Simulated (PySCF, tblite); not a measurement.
**C₈H₈N₂: infrared bands, NMR shifts and electronic excitations in gas and solvents**

Aim: compute the infrared bands, NMR shifts and electronic excitations of C₈H₈N₂ (`C#Cc1ccnn1C1CC1`), and see what a dielectric continuum does where one was used.

Computed with tblite 0.8.0 and PySCF 2.14.0, with density-fitted response routines of our own, on a single molecule, in the gas phase or a continuum. Atoms count from 0, in the outputs and in this text.

## 1. The starting structure

18 atoms, charge 0, multiplicity 1; geometry from: force field or distance geometry start.

Bonds of the start (Å): C0–C1 1.21, C1–C2 1.44, C2–C3 1.38, C3–C4 1.39, C4–N5 1.36, N5–N6 1.32, N6–C7 1.43, C7–C8 1.49, C8–C9 1.50, N6–C2 1.37, C9–C7 1.55, C0–H10 1.07, C3–H11 1.10, C4–H12 1.09, C7–H13 1.11, C8–H14 1.10, C8–H15 1.12, C9–H16 1.10, C9–H17 1.12.

## 2. Relaxing the molecule with GFN2-xTB

Job settings and geometry (Å):

```
{"job": {"kind": "relax", "xc": "GFN2-xTB", "basis": "xTB"}, "charge": 0, "multiplicity": 1}
C      1.970700     2.529800     0.906200
C      1.669300     1.420700     0.515700
C      1.340100     0.084100     0.100400
C      2.154900    -1.033700     0.072000
C      1.445500    -2.128300    -0.395400
N      0.212000    -1.633200    -0.668800
N      0.137500    -0.344200    -0.383800
C     -1.044500     0.444100    -0.555200
C     -2.015100     0.528200     0.577600
C     -2.339900    -0.398200    -0.552600
H      2.220500     3.521400     1.228100
H      3.199600    -1.027400     0.412600
H      1.782600    -3.151500    -0.534900
H     -1.063600     1.313100    -1.249600
H     -1.662900     0.161700     1.549300
H     -2.743100     1.381200     0.654700
H     -3.108200    -0.169500    -1.298600
H     -2.164100    -1.491900    -0.389200
```

Launch:

```console
OMP_NUM_THREADS=1 python probes_run.py task.json out
```

This one command runs all jobs of the session in turn.

What it wrote:

```text
step      E/eV     max force
  0    -732.88932    2.497
  1    -733.14705    1.275
  2    -733.23927    1.655
  3    -733.26995    3.130
  4    -733.34593    0.499
  5    -733.36900    0.488
  6    -733.38689    0.367
  7    -733.39510    0.206
  8    -733.40132    0.240
  9    -733.40586    0.208
 10    -733.41018    0.176
 11    -733.41260    0.120
 12    -733.41400    0.092
 13    -733.41511    0.085
 14    -733.41622    0.109
 15    -733.41738    0.107
 16    -733.41882    0.098
 17    -733.42067    0.114
 18    -733.42265    0.113
 19    -733.42426    0.105
 20    -733.42550    0.086
 21    -733.42672    0.112
 22    -733.42827    0.118
 23    -733.43002    0.097
 24    -733.43164    0.102
 25    -733.43303    0.098
 26    -733.43426    0.106
 27    -733.43538    0.090
 28    -733.43630    0.069
 29    -733.43695    0.058
 30    -733.43741    0.044
 31    -733.43781    0.050
 32    -733.43825    0.049
 33    -733.43876    0.060
 34    -733.43931    0.061
 35    -733.43977    0.050
 36    -733.44009    0.042
 37    -733.44040    0.041
 38    -733.44084    0.064
 39    -733.44157    0.078
 40    -733.44257    0.081
 41    -733.44355    0.072
 42    -733.44420    0.055
 43    -733.44453    0.034
 44    -733.44474    0.030
 45    -733.44492    0.032
 46    -733.44506    0.031
 47    -733.44515    0.026
 48    -733.44521    0.016
 49    -733.44525    0.015
 50    -733.44529    0.015
 51    -733.44532    0.017
 52    -733.44537    0.021
 53    -733.44542    0.017
 54    -733.44547    0.020
 55    -733.44551    0.017
 56    -733.44556    0.016
 57    -733.44560    0.017
 58    -733.44565    0.019
 59    -733.44572    0.022
 60    -733.44582    0.030
 61    -733.44596    0.044
 62    -733.44615    0.046
 63    -733.44636    0.039
 64    -733.44660    0.040
 65    -733.44688    0.057
 66    -733.44725    0.076
 67    -733.44776    0.072
 68    -733.44838    0.063
 69    -733.44916    0.080
 70    -733.45012    0.093
 71    -733.45111    0.101
 72    -733.45184    0.070
 73    -733.44968    0.199
 74    -733.45239    0.038
 75    -733.45256    0.029
 76    -733.45303    0.044
 77    -733.45319    0.046
 78    -733.45379    0.067
 79    -733.45451    0.078
 80    -733.45546    0.080
 81    -733.45640    0.084
 82    -733.45751    0.107
 83    -733.45588    0.352
 84    -733.46022    0.166
 85    -733.46070    0.076
 86    -733.46328    0.076
 87    -733.46405    0.215
 88    -733.46677    0.115
 89    -733.46810    0.105
 90    -733.47001    0.109
 91    -733.47141    0.091
 92    -733.47370    0.096
 93    -733.47692    0.131
 94    -733.47803    0.096
 95    -733.47883    0.100
 96    -733.47953    0.100
 97    -733.48020    0.072
 98    -733.48064    0.063
 99    -733.48109    0.055
100    -733.48138    0.040
101    -733.48166    0.034
102    -733.48185    0.027
103    -733.48198    0.026
104    -733.48210    0.029
105    -733.48223    0.023
106    -733.48232    0.030
107    -733.48238    0.020
108    -733.48245    0.027
109    -733.48256    0.030
110    -733.48271    0.035
111    -733.48288    0.054
112    -733.48308    0.047
113    -733.48330    0.046
114    -733.48357    0.037
115    -733.48372    0.044
116    -733.48391    0.025
117    -733.48404    0.023
118    -733.48411    0.012
119    -733.48415    0.014
120    -733.48418    0.013
121    -733.48421    0.013
122    -733.48422    0.008
```

The steps of the relaxation: (not every step is listed)

```
step  energy from step 0 (eV)  largest force (eV/Å)
   0                   0.0000                2.4969
   1                  -0.2577                1.2751
   2                  -0.3500                1.6555
   3                  -0.3806                3.1303
   4                  -0.4566                0.4987
   5                  -0.4797                0.4881
   6                  -0.4976                0.3671
   7                  -0.5058                0.2057
   8                  -0.5120                0.2395
  18                  -0.5333                0.1135
  28                  -0.5470                0.0687
  38                  -0.5515                0.0640
  48                  -0.5559                0.0155
  58                  -0.5563                0.0193
  68                  -0.5591                0.0633
  78                  -0.5645                0.0672
  88                  -0.5774                0.1154
  98                  -0.5913                0.0630
 108                  -0.5931                0.0275
 117                  -0.5947                0.0226
 118                  -0.5948                0.0124
 119                  -0.5948                0.0145
 120                  -0.5949                0.0127
 121                  -0.5949                0.0127
 122                  -0.5949                0.0079
```

Close pairs (by a distance rule), those that changed most:

```csv
bond,before (Å),after (Å),change (Å)
C8–H15,1.124,1.079,-0.045
C7–C9,1.545,1.501,-0.045
C9–H17,1.120,1.078,-0.041
C1–C2,1.438,1.402,-0.036
C4–N5,1.357,1.322,-0.035
C7–H13,1.113,1.083,-0.029
C3–H11,1.099,1.070,-0.028
C0–H10,1.072,1.049,-0.023
```

The final coordinates are the input of the step that follows.

## 3. Infrared spectrum with GFN2-xTB

Job settings and geometry (Å):

```
{"job": {"kind": "ir", "xc": "GFN2-xTB", "basis": "xTB"}, "charge": 0, "multiplicity": 1}
C      2.030552     2.660318     0.228042
C      1.744320     1.495659     0.155069
C      1.421974     0.133487     0.076090
C      2.243757    -0.985787     0.071897
C      1.362606    -2.063690    -0.018519
N      0.106973    -1.651697    -0.066038
N      0.146708    -0.328461    -0.009214
C     -1.036539     0.454297    -0.038821
C     -2.270413    -0.081314     0.626453
C     -2.193618    -0.020808    -0.867831
H      2.287795     3.674811     0.294052
H      3.312567    -1.002567     0.127659
H      1.587340    -3.111245    -0.051116
H     -0.815053     1.513118     0.014775
H     -2.186926    -1.053712     1.085431
H     -2.911351     0.611640     1.148879
H     -2.780301     0.715186    -1.395062
H     -2.059150    -0.952917    -1.393405
```

What it wrote:

```text
mode    cm-1     km/mol
  1      34.5      0.05
  2     106.3      0.12
  3     129.9      1.25
  4     161.7      0.00
  5     189.6      0.64
  6     347.9      0.89
  7     355.9      0.24
  8     429.8      4.26
  9     506.3      2.40
 10     563.4      4.36
 11     587.3      4.26
 12     627.9      5.08
 13     666.3     11.63
 14     672.2     11.93
 15     706.2      1.25
 16     798.9      0.73
 17     802.0      8.79
 18     845.7      0.72
 19     852.0      0.34
 20     907.9     12.88
 21     970.0      7.47
 22     981.5      6.28
 23    1041.9      5.58
 24    1060.1      2.19
 25    1069.6      0.46
 26    1076.8      1.41
 27    1077.5      6.10
 28    1094.3     35.07
 29    1150.6      0.01
 30    1183.1     10.16
 31    1238.4      3.09
 32    1319.5     21.70
 33    1344.9     35.22
 34    1367.1     21.94
 35    1407.1     20.61
 36    1410.0      0.76
 37    1454.4      4.36
 38    1476.6     20.54
 39    1522.4     15.07
 40    2255.6      9.85
 41    3057.0     10.20
 42    3095.7     21.20
 43    3096.1     14.18
 44    3112.8      0.93
 45    3128.5     26.58
 46    3170.7     23.10
 47    3187.9     30.78
 48    3399.4     10.31
```

Which atoms move in the most intense modes:

| cm⁻¹ | km/mol | atoms |
| --- | --- | --- |
| 1094 | 35.1 | H11 40 %, N5 12 %, C2 11 % |
| 1320 | 21.7 | N6 18 %, H13 14 %, C7 14 %, C2 11 % |
| 1345 | 35.2 | N6 37 %, N5 14 %, C2 14 % |
| 1367 | 21.9 | C4 26 %, N5 25 %, C3 22 %, N6 12 % |
| 3096 | 21.2 | H15 67 %, H16 17 %, H14 11 % |
| 3128 | 26.6 | H17 32 %, H14 31 %, H16 13 %, H15 12 % |
| 3171 | 23.1 | H12 82 %, H11 10 % |
| 3188 | 30.8 | H11 82 % |

## 4. Relaxing the molecule at PBE0-D3(BJ)/def2-SVP

Job settings and geometry (Å):

```
{"job": {"xc": "PBE0", "basis": "def2-SVP", "d3": "d3bj", "grid": 1, "shake": 0.01, "kind": "geom"}, "charge": 0, "multiplicity": 1}
C      2.050960     2.634760     0.232220
C      1.738640     1.491130     0.152910
C      1.401770     0.131170     0.067440
C      2.276990    -0.983530     0.068370
C      1.359790    -2.070370    -0.029070
N      0.103060    -1.646880    -0.068420
N      0.156290    -0.330460    -0.008970
C     -1.021080     0.459750    -0.043870
C     -2.272240    -0.075910     0.645800
C     -2.196310    -0.023240    -0.857810
H      2.278930     3.671890     0.302880
H      3.318370    -1.001650     0.134360
H      1.559060    -3.101030    -0.060710
H     -0.831740     1.515880     0.021780
H     -2.191370    -1.064480     1.085690
H     -2.911880     0.625700     1.156350
H     -2.778360     0.726300    -1.397120
H     -2.068410    -0.947080    -1.387580
```

What it wrote:

```text
step   0  E = -418.26675826  max force = 0.066556
step   1  E = -418.27450500  max force = 0.011671
step   2  E = -418.27474031  max force = 0.004264
step   3  E = -418.27477954  max force = 0.006169
step   4  E = -418.27484973  max force = 0.001398
step   5  E = -418.27485210  max force = 0.001810
step   6  E = -418.27486822  max force = 0.000536
step   7  E = -418.27487314  max force = 0.000237
optimisation converged
```

Wall time 2.2 min (1 thread of Arm Neoverse V1, shared host); peak memory 0.86 GiB.

The steps of the relaxation:

```
step  energy from step 0 (eV)  largest force component (eV/Å)
   0                   0.0000                          3.4224
   1                  -0.2108                          0.6001
   2                  -0.2172                          0.2193
   3                  -0.2183                          0.3172
   4                  -0.2202                          0.0719
   5                  -0.2202                          0.0931
   6                  -0.2207                          0.0276
   7                  -0.2208                          0.0122
```

Distances of close pairs at the start and the end, largest changes first:

```
  bond  before (Å)  after (Å)  change (Å)
C3–H11       1.044      1.086      +0.042
C4–H12       1.050      1.089      +0.039
 C2–N6       1.330      1.367      +0.037
 C7–C8       1.526      1.494      -0.032
 C0–C1       1.188      1.214      +0.026
 C2–C3       1.417      1.394      -0.023
 C3–C4       1.425      1.403      -0.022
C9–H17       1.073      1.093      +0.020
```

The final coordinates are the input of the step that follows.

```
                         at the end point                value
  point group (found at 0.08 Å tolerance)                   C1
rotational constants (GHz, main isotopes)  1.937, 1.292, 0.825
                        dipole moment (D)                 1.65
```

## 5. Shielding tensors: PBE0/pcSseg-1

Job settings and geometry (Å):

```
{"job": {"kind": "nmr", "xc": "PBE0", "basis": "pcSseg-1"}, "charge": 0, "multiplicity": 1}
C      2.081024     2.623269     0.345738
C      1.776210     1.450934     0.267465
C      1.427050     0.082168     0.176749
C      2.219344    -1.064561     0.188460
C      1.302660    -2.119659     0.066705
N      0.053578    -1.670214    -0.013574
N      0.136549    -0.353222     0.056947
C     -1.035802     0.464426    -0.030398
C     -2.341783    -0.079497     0.449334
C     -2.101276     0.108557    -1.020313
H      2.354098     3.660107     0.414615
H      3.301211    -1.102141     0.276739
H      1.497732    -3.190547     0.034805
H     -0.793926     1.514713     0.141709
H     -2.319644    -1.106138     0.822277
H     -3.015319     0.602211     0.974490
H     -2.603379     0.922969    -1.548544
H     -1.921509    -0.795460    -1.607419
```

Level: GIAO PBE0/pcSseg-1 NMR shielding, non-relativistic, gas phase.

What it wrote:

```text
coarse grid: 15776 points
cycle   1  E = -418.3820254330  dE =  1.969e+00  |g| = 5.189e-01  |ddm| = 4.168e+00
cycle   2  E = -418.3187427216  dE =  6.328e-02  |g| = 7.695e-01  |ddm| = 1.122e+00
cycle   3  E = -418.4415137171  dE = -1.228e-01  |g| = 1.545e-01  |ddm| = 6.928e-01
cycle   4  E = -418.4464890105  dE = -4.975e-03  |g| = 6.300e-02  |ddm| = 1.916e-01
cycle   5  E = -418.4472725433  dE = -7.835e-04  |g| = 2.905e-02  |ddm| = 5.940e-02
cycle   6  E = -418.4474630308  dE = -1.905e-04  |g| = 7.456e-03  |ddm| = 2.561e-02
cycle   7  E = -418.4474756643  dE = -1.263e-05  |g| = 2.300e-03  |ddm| = 7.557e-03
cycle   8  E = -418.4474768120  dE = -1.148e-06  |g| = 8.006e-04  |ddm| = 2.648e-03
final grid: 154624 points
cycle   9  E = -418.5060436441  dE = -4.729e-05  |g| = 7.332e-03  |ddm| = 6.582e-02
cycle  10  E = -418.5060427463  dE =  8.978e-07  |g| = 7.712e-03  |ddm| = 1.537e-02
cycle  11  E = -418.5060575799  dE = -1.483e-05  |g| = 1.331e-03  |ddm| = 7.955e-03
cycle  12  E = -418.5060579382  dE = -3.582e-07  |g| = 5.040e-04  |ddm| = 1.411e-03
cycle  13  E = -418.5060579904  dE = -5.229e-08  |g| = 1.608e-04  |ddm| = 4.799e-04
cycle  14  E = -418.5060579962  dE = -5.707e-09  |g| = 6.093e-05  |ddm| = 1.657e-04
cycle  15  E = -418.5060579969  dE = -7.853e-10  |g| = 2.107e-05  |ddm| = 5.531e-05
converged SCF energy = -418.5060579969

GIAO shielding tensors (ppm)
atom      isotropic    diamagn.    paramagn.     s11        s22        s33       span
  0 C       89.169     260.484    -171.315     19.815     54.177    193.515    173.700
  1 C      108.493     247.847    -139.353     11.888     13.694    299.898    288.010
  2 C       56.396     248.447    -192.051    -12.914     55.555    126.546    139.460
  3 C       66.214     262.230    -196.016     -8.698     57.956    149.385    158.083
  4 C       43.920     250.651    -206.730    -38.682     39.080    131.363    170.044
  5 N      -69.381     321.254    -390.635   -318.866    -83.152    193.875    512.741
  6 N       16.650     329.761    -313.111    -91.398     19.122    122.225    213.622
  7 C      151.856     241.359     -89.503    110.321    135.073    210.173     99.853
  8 C      175.925     254.210     -78.284    146.210    172.792    208.774     62.564
  9 C      174.153     253.639     -79.486    141.555    172.350    208.554     66.999
 10 H       27.578      33.022      -5.444     23.502     24.392     34.840     11.338
 11 H       24.697      31.551      -6.854     22.125     24.363     27.603      5.477
 12 H       23.927      29.630      -5.703     21.010     24.979     25.793      4.784
 13 H       27.409      31.098      -3.689     19.054     28.646     34.528     15.474
 14 H       29.630      30.431      -0.801     23.209     28.020     37.662     14.453
 15 H       30.357      29.733       0.624     24.452     26.325     40.295     15.843
 16 H       30.395      29.849       0.547     24.663     26.238     40.286     15.623
 17 H       30.102      30.520      -0.417     24.024     28.549     37.735     13.710
```

It took 46 s on 1 thread of Arm Neoverse V1, shared host; peak memory 1.1 GiB.

Shifts follow as δ = σ(reference) − σ, with reference shieldings (ppm) from runs at the same level and on the same kind of geometry: ¹H TMS 31.27, ¹³C TMS 184.4, ¹⁵N NH3 265.7. The references are single molecules in the gas phase, so shifts against H2O, NH3, PH3, H3PO4 or CFCl3 are not on the usual liquid scales and can be off by tens of ppm. Atoms listed in one row are averaged.

```csv
atoms,environment,σ (ppm),δ (ppm),δ scaled to CDCl3
C4,aromatic CH next to a ring nitrogen,43.9,140.5,135.9
C2,substituted aromatic carbon next to a ring nitrogen,56.4,128.0,123.8
C3,aromatic CH,66.2,118.2,114.3
C0,terminal alkyne carbon,89.2,95.2,92.0
C1,alkyne carbon,108.5,75.9,73.2
C7,three-membered-ring carbon,151.9,32.6,31.1
"C8, C9",three-membered-ring carbon,175.0,9.4,8.6
H12,hydrogen on an aromatic CH next to a ring nitrogen,23.93,7.34,7.17
H11,hydrogen on an aromatic CH,24.70,6.57,6.44
H13,hydrogen on a three-membered-ring carbon,27.41,3.86,3.87
H10,hydrogen on a terminal alkyne carbon,27.58,3.69,3.71
"H14, H17",hydrogen on a three-membered-ring carbon,29.87,1.40,1.54
"H15, H16",hydrogen on a three-membered-ring carbon,30.38,0.89,1.06
N5,pyridine-type nitrogen of an azole,-69.4,335.1,–
N6,pyrrole-type ring nitrogen,16.6,249.0,–
```

The scaled column applies a straight-line fit of computed shieldings to shifts measured in CDCl3 (root-mean-square error 0.21 ppm for H, 2.0 ppm for C).

The run also stored atomic charges by several schemes (e):

```csv
atoms,Mulliken,IAO,Hirshfeld,ESP fit
C0,-0.39,-0.22,-0.10,-0.35
C1,0.38,-0.04,-0.05,-0.10
C2,0.33,0.03,0.03,0.16
C3,-0.34,-0.23,-0.09,-0.35
C4,0.14,-0.07,-0.03,-0.07
N5,-0.23,-0.25,-0.12,-0.33
N6,-0.51,0.06,0.06,0.32
C7,0.03,-0.04,0.01,-0.19
"C8, C9",-0.20,-0.29,-0.09,-0.27
```

Mayer bond orders: C0–C1 2.32, C1–C2 0.95, C2–C3 1.31, C3–C4 1.41, C4–N5 1.48, N5–N6 1.26, N6–C7 0.88, C7–C8 0.96, C8–C9 0.96, N6–C2 1.02, C9–C7 0.95.

Ring of atoms C2, C3, C4, N5, N6: NICS(0) -13.2, NICS(1) -11.7, NICS(1)zz -28.6 ppm (means of both faces).

Ring of atoms C7, C8, C9: NICS(0) -40.3, NICS(1) -7.3, NICS(1)zz -21.4 ppm (means of both faces). The ring holds saturated atoms, so no π current runs round it: these values come from its σ bonds, any local π bonds and neighbouring rings, and say nothing of aromaticity.

In rings of three or four atoms NICS is ruled by the nearby σ bonds, so it says little on aromaticity.

The fields below are evaluated on a grid from the run's orbitals.

Frontier orbitals at PBE0/pcSseg-1, with the share of their density that lies nearest to each atom:

```csv
orbital,energy (eV),lies on
HOMO,-6.83,"C0, C2 about 21 % each; N5 20 %; C1, C4 about 8 % each"
LUMO,-0.70,"C0, C2 about 17 % each; N5, N6 about 14 % each; C1 13 %"
```

ELF in a plane through or near 12 of the atoms.

Values, 10 rows by 14 columns:
```
0.00 0.00 0.00 0.00 0.00 0.00 0.00 0.00 0.00 0.00 0.00 0.00 0.00 0.00
0.00 0.00 0.00 0.00 0.00 0.06 0.01 0.00 0.00 0.00 0.00 0.00 0.00 0.00
0.00 0.00 0.00 0.00 0.60 1.00 0.90 0.01 0.01 0.00 0.00 0.00 0.00 0.00
0.00 0.00 0.56 0.73 0.41 0.09 0.75 0.78 0.92 0.03 0.00 0.00 0.00 0.00
0.00 0.00 0.97 1.00 0.34 0.49 0.41 0.81 0.13 0.05 0.16 0.06 0.00 0.00
0.00 0.00 0.00 0.02 0.39 0.26 0.66 0.78 0.18 0.65 0.84 0.19 0.00 0.00
0.00 0.00 0.19 0.69 0.71 0.46 0.13 0.94 0.99 0.05 0.02 0.01 0.00 0.00
0.00 0.00 0.06 0.76 0.46 0.63 0.24 0.01 0.12 0.00 0.00 0.00 0.00 0.00
0.00 0.00 0.01 0.95 0.98 0.10 0.00 0.00 0.00 0.00 0.00 0.00 0.00 0.00
0.00 0.00 0.00 0.00 0.00 0.00 0.00 0.00 0.00 0.00 0.00 0.00 0.00 0.00
```
The map spans 11.7 Å across and 12.2 Å up, centred on the molecule. Atoms in the plane (x, y in Å): C0 (-2.3, -2.5), C1 (-1.9, -1.3), C2 (-1.4, 0.0), C3 (-2.2, 1.2), C4 (-1.2, 2.2), N5 (0.0, 1.7), N6 (-0.1, 0.4), C7 (1.0, -0.5), H10 (-2.6, -3.5), H11 (-3.2, 1.3), H12 (-1.3, 3.3), H13 (0.7, -1.6).

log10 of the density (e/Å³) in the same plane.

Ten even steps from ' ' (-4.0) to '@' (1.8):
```
                                                        
                                                        
                ..::::::....                            
              ..::--====--::::..                        
            ..--==++****++==----::..                    
        ..::----==**####**++++====--::..                
    ..::--==++++****##@@######**++==--::::....          
    ..--==++**############@@@@##**======----::..        
    ..--==**####%%##******####**++==++++++==--::..      
      ::--==++++**########@@%%##**********++==--::      
      ..::--==++**##%%##**######%%######**++==--::      
      ..::--==****####**++++**####****++++====--..      
      ::--==++**##%%##**++++**##**++======----::..      
      ::--==++**####**++======++++==--::::::..          
      ::--==++######**++==------::::....                
      ..::==++####**++==--::....                        
        ..--==++++==--::..                              
          ..::----::....                                
                                                        
                                                        
```
The map spans 11.7 Å across and 12.2 Å up, centred on the molecule. Atoms in the plane (x, y in Å): C0 (-2.3, -2.5), C1 (-1.9, -1.3), C2 (-1.4, 0.0), C3 (-2.2, 1.2), C4 (-1.2, 2.2), N5 (0.0, 1.7), N6 (-0.1, 0.4), C7 (1.0, -0.5), H10 (-2.6, -3.5), H11 (-3.2, 1.3), H12 (-1.3, 3.3), H13 (0.7, -1.6).

On the surface of density 0.002 e/bohr³ the electrostatic potential runs from -1.34 V near N5 to 1.57 V near H10.

(Part 1 of 2 ends here.)
